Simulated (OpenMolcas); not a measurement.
# CaI (SMILES [Ca][I]): a chain of runs

We compute a series of 9 runs (ROHF/ANO-R1, CASSCF(7,6)/ANO-R1, DMRG(7,6)/ANO-R1) of CaI. The setting varied is the bond dimension. 

The results are computed with OpenMolcas 26.06.

1 further run of the same task is left out (set aside as unsound or not needed).

### Step 1. The system as given

CaI: 2 atoms, total charge 0, spin state doublet. As SMILES, `[Ca][I]`. Geometry: relaxed at PBE0-D4/def2-TZVP.

Bond lengths: Ca1–I2 2.825 Å.

### Step 2. The energy at ROHF/ANO-R1 (sfX2C, scramble 0.25) (run 1)

step1.input

```
* CaI Hartree-Fock

&GATEWAY
  Coord
  2
  bohr
  Ca     0.00000000     0.00000000     0.09671618
  I      0.00000000     0.00000000     5.43489013
  Basis=ANO-R1
  Group=NoSym

&SEWARD

&SCF
  UHF
  Spin=2
  Scramble=0.25
  PrOrbitals=1 1

&RASSCF
  FileOrb=$Project.UnaOrb
  Spin=2
  Nactel=1 0 0
  Inactive=36
  Ras2=1
  OutOrbitals=Canonical
  OrbListing=Nothing
```

Started as:

```sh
$ export MOLCAS_MEM=1860
$ pymolcas step1.input > step1.log
```

Log:

```text
--- Start Module: gateway ---
[...]
--- Stop Module: gateway /rc=_RC_ALL_IS_WELL_ ---
[...]
      Basis functions           61
[...]
--- Start Module: scf ---
[...]
       Convergence after  14 Iterations
[...]
::    Total SCF energy                              -7792.4584482483
[...]
      Total spin, S                                     0.5004868225
[...]
--- Stop Module: scf /rc=_RC_ALL_IS_WELL_ ---
[...]
--- Start Module: rasscf ---
[...]
      Number of active orbitals                  1
[...]
      Spin quantum number                      0.5
[...]
      Active orbitals                            1
[...]
      Number of CSFs                             1
[...]
      Number of root(s) required                 1
[...]
      Convergence after  8 iterations
[...]
      printout of CI-coefficients larger than  0.05 for root  1
      energy=   -7792.458294
      conf/sym  1     Coeff  Weight
             1  u   1.00000 1.00000
      Natural orbitals and occupation numbers for root  1
      sym 1:   1.000000
      ************************************************************************************************************************
      *                                                    Final results                                                     *
[...]
::    RASSCF root number  1 Total energy:  -7792.45829405
[...]
      Total electronic charge=   73.000000
      Total            charge=   -0.000000
[...]
      Dipole Moment (debye):
      Origin of the operator (angstrom)=    0.0000    0.0000    2.1995
                   X= -8.5330E-05               Y=  2.9455E-04               Z= -4.8992E+00           Total=  4.8992E+00
      Quadrupole Moment (debye*angstrom):
[...]
--- Stop Module: rasscf /rc=_RC_ALL_IS_WELL_ ---
[...]
```

It took 14 s on 1 thread of AMD EPYC 7R43 (Zen 3), shared host; peak memory 0.41 GiB.

### Step 3. A single-point energy at CASSCF(7,6)/ANO-R1 (sfX2C) (run 2)

step2.inp

```
* CaI CASSCF

&GATEWAY
 Coord
 2
 bohr
 Ca     0.00000000     0.00000000     0.09671618
 I      0.00000000     0.00000000     5.43489013
 Basis = ANO-R1
 Group = NoSym

&SEWARD

&RASSCF
 FileOrb = $CurrDir/step1.RasOrb
 Spin = 2
 Nactel = 7 0 0
 Inactive = 33
 Ras2 = 6
 OrbListing = Nothing
 OrbAppear = Compact
```

Started as:

```sh
$ export MOLCAS_MEM=1860
$ pymolcas step2.inp > step2.log
```

Log:

```text
--- Start Module: gateway ---
[...]
--- Stop Module: gateway /rc=_RC_ALL_IS_WELL_ ---
--- Start Module: seward ---
[...]
      Basis functions           61
--- Stop Module: seward /rc=_RC_ALL_IS_WELL_ ---
[...]
--- Start Module: rasscf ---
[...]
      Number of active orbitals                  6
[...]
      Spin quantum number                      0.5
[...]
      Active orbitals                            6
[...]
      Number of CSFs                           210
[...]
      Number of root(s) required                 1
[...]
      Convergence after 57 iterations
[...]
      printout of CI-coefficients larger than  0.05 for root  1
      energy=   -7792.476944
      conf/sym  111111     Coeff  Weight
             1  222u00  -0.99482 0.98967
           102  uu2udd   0.05391 0.00291
      Natural orbitals and occupation numbers for root  1
      sym 1:   1.990447   1.989785   1.999168   1.000082   0.010148   0.010371
      ************************************************************************************************************************
      *                                                    Final results                                                     *
[...]
::    RASSCF root number  1 Total energy:  -7792.47694397
[...]
      Total electronic charge=   73.000000
      Total            charge=   -0.000000
[...]
      Dipole Moment (debye):
      Origin of the operator (angstrom)=    0.0000    0.0000    2.1995
                   X= -4.2955E-05               Y=  2.4053E-04               Z= -4.9176E+00           Total=  4.9176E+00
      Quadrupole Moment (debye*angstrom):
[...]
--- Stop Module: rasscf /rc=_RC_ALL_IS_WELL_ ---
[...]
```

Run time: 19 s. Hardware: 1 thread of AMD EPYC 7R43 (Zen 3), shared host; peak memory 0.41 GiB.

### Step 4. The energy at DMRG(7,6)/ANO-R1 (sfX2C, bond dimension 2) (run 3)

step3.input

```
>>> EXPORT MOLCAS_PRINT=2

&GATEWAY
  Coord
  2
  bohr
  Ca     0.00000000     0.00000000     0.09671618
  I      0.00000000     0.00000000     5.43489013
  Basis=ANO-R1
  Group=NoSym

&SEWARD

&RASSCF
  FileOrb=$CurrDir/step2.RasOrb
  Spin=2
  Nactel=7 0 0
  Inactive=33
  Ras2=6
  OrbListing=Nothing
  OrbAppear=Compact
  DMRG
  RGInput
  nsweeps = 6
  max_bond_dimension = 2
  EndRG
```

Started as:

```sh
$ export MOLCAS_MEM=1860
$ pymolcas step3.input > step3.log
```

Log:

```text
--- Start Module: gateway ---
[...]
--- Stop Module: gateway /rc=_RC_ALL_IS_WELL_ ---
--- Start Module: seward ---
[...]
      Basis functions           61
--- Stop Module: seward /rc=_RC_ALL_IS_WELL_ ---
[...]
--- Start Module: rasscf ---
[...]
      Number of active orbitals                  6
[...]
      Spin quantum number                      0.5
[...]
      Active orbitals                            6
[...]
      Jacobi-Davidson threshold                   0.100E-10
[...]
      Number of root(s) required                 1
[...]
      Convergence after 10 iterations
[...]
      Natural orbitals and occupation numbers for root  1
      sym 1:   1.994270   1.993557   1.999365   0.999982   0.006328   0.006498
      ************************************************************************************************************************
      *                                                    Final results                                                     *
[...]
::    RASSCF root number  1 Total energy:  -7792.46914626
[...]
      Total electronic charge=   73.000000
      Total            charge=    0.000000
[...]
      Dipole Moment (debye):
      Origin of the operator (angstrom)=    0.0000    0.0000    2.1995
                   X=  1.4157E-05               Y=  2.3527E-05               Z= -4.9269E+00           Total=  4.9269E+00
      Quadrupole Moment (debye*angstrom):
[...]
--- Stop Module: rasscf /rc=_RC_ALL_IS_WELL_ ---
[...]
```

Run time: 19 s. Hardware: 1 thread of AMD EPYC 7R43 (Zen 3), shared host; peak memory 0.41 GiB.

Runs 4 to 8 aren't shown in full; the table further down has their settings and results.

### Step 5. A single-point energy at DMRG(7,6)/ANO-R1 (sfX2C, bond dimension 128) (run 9)

step9.input

```
&gateway
  coord
  2
  bohr
  Ca     0.00000000     0.00000000     0.09671618
  I      0.00000000     0.00000000     5.43489013
  basis = ANO-R1
  group = NoSym

&seward

&rasscf
  fileorb = $CurrDir/step2.RasOrb
  spin = 2
  nactel = 7 0 0
  inactive = 33
  ras2 = 6
  orblisting = Nothing
  orbappear = Compact
  dmrg
  rginput
  nsweeps = 6
  max_bond_dimension = 128
  EndRG
```

Started as:

```sh
$ export MOLCAS_MEM=1860
$ pymolcas step9.input > step9.log
```

Log:

```text
--- Start Module: gateway ---
[...]
--- Stop Module: gateway /rc=_RC_ALL_IS_WELL_ ---
--- Start Module: seward ---
[...]
      Basis functions           61
--- Stop Module: seward /rc=_RC_ALL_IS_WELL_ ---
[...]
--- Start Module: rasscf ---
[...]
      Number of active orbitals                  6
[...]
      Spin quantum number                      0.5
[...]
      Active orbitals                            6
[...]
      Jacobi-Davidson threshold                   0.100E-10
[...]
      Number of root(s) required                 1
[...]
      Convergence after  4 iterations
[...]
      Natural orbitals and occupation numbers for root  1
      sym 1:   1.990447   1.989785   1.999168   1.000082   0.010148   0.010371
      ************************************************************************************************************************
      *                                                    Final results                                                     *
[...]
::    RASSCF root number  1 Total energy:  -7792.47694397
[...]
      Total electronic charge=   73.000000
      Total            charge=   -0.000000
[...]
      Dipole Moment (debye):
      Origin of the operator (angstrom)=    0.0000    0.0000    2.1995
                   X= -1.7790E-05               Y=  1.0856E-04               Z= -4.9177E+00           Total=  4.9177E+00
      Quadrupole Moment (debye*angstrom):
[...]
--- Stop Module: rasscf /rc=_RC_ALL_IS_WELL_ ---
[...]
```

It took 15 s on 1 thread of AMD EPYC 7R43 (Zen 3), shared host; peak memory 0.41 GiB.

### Step 6. All runs side by side

```tsv
run	level	bond dimension	scramble	energy (Eh)	dipole moment (D) of the reference	wall time
1	ROHF/ANO-R1 (sfX2C, scramble 0.25)	–	0.25	-7792.458294	4.90	14 s
2	CASSCF(7,6)/ANO-R1 (sfX2C)	–	–	-7792.476944	4.92	19 s
3	DMRG(7,6)/ANO-R1 (sfX2C, bond dimension 2)	2	–	-7792.469146	4.93	19 s
4	DMRG(7,6)/ANO-R1 (sfX2C, bond dimension 4)	4	–	-7792.476577	4.94	21 s
5	DMRG(7,6)/ANO-R1 (sfX2C, bond dimension 8)	8	–	-7792.476779	4.92	18 s
6	DMRG(7,6)/ANO-R1 (sfX2C, bond dimension 16)	16	–	-7792.476941	4.92	17 s
7	DMRG(7,6)/ANO-R1 (sfX2C, bond dimension 32)	32	–	-7792.476944	4.92	13 s
8	DMRG(7,6)/ANO-R1 (sfX2C, bond dimension 64)	64	–	-7792.476944	4.92	14 s
9	DMRG(7,6)/ANO-R1 (sfX2C, bond dimension 128)	128	–	-7792.476944	4.92	15 s
```

Convergence of the total energy of doublet CaI with the bond dimension, against the last point:

```tsv
bond dimension	from the last (mEh)	wall time
2	+7.798	19 s
4	+0.367	21 s
8	+0.164	18 s
16	+0.003	17 s
32	+0.000	13 s
64	+0.000	14 s
128	+0.000	15 s
```

Convergence of the dipole moment (CASSCF density) of doublet CaI with the bond dimension, against the last point:

```tsv
bond dimension	from the last (D)	wall time
2	+0.0092	19 s
4	+0.0177	21 s
8	+0.0026	18 s
16	-0.0001	17 s
32	+0.0000	13 s
64	+0.0000	14 s
128	+0.0000	15 s
```

### Step 7. Summary of results

| quantity | value |
| --- | --- |
| run 9, DMRG(7,6)/ANO-R1: total energy | -7792.47694 Eh |
| run 9, DMRG(7,6)/ANO-R1: dipole moment (CASSCF density) | 4.92 D |

In words: For the total energy of doublet CaI to stay within 5 mEh of the last point, 4 is the first point of the series from which all later ones do (21 s against 15 s). For the total energy of doublet CaI to stay within 1 mEh of the last point, 4 is the first point of the series from which all later ones do (21 s against 15 s). For the dipole moment (CASSCF density) of doublet CaI to stay within 0.01 D of the last point, 8 is the first point of the series from which all later ones do (18 s against 15 s). Below the ROHF energy at the same shape and in the same basis (ANO-R1): CASSCF(7,6) -18.6 mEh; DMRG(7,6) -18.6 mEh. Active-space methods hold only the correlation inside their space unless a perturbation or CI step follows. All runs together took 2.5 min, the longest 21 s.
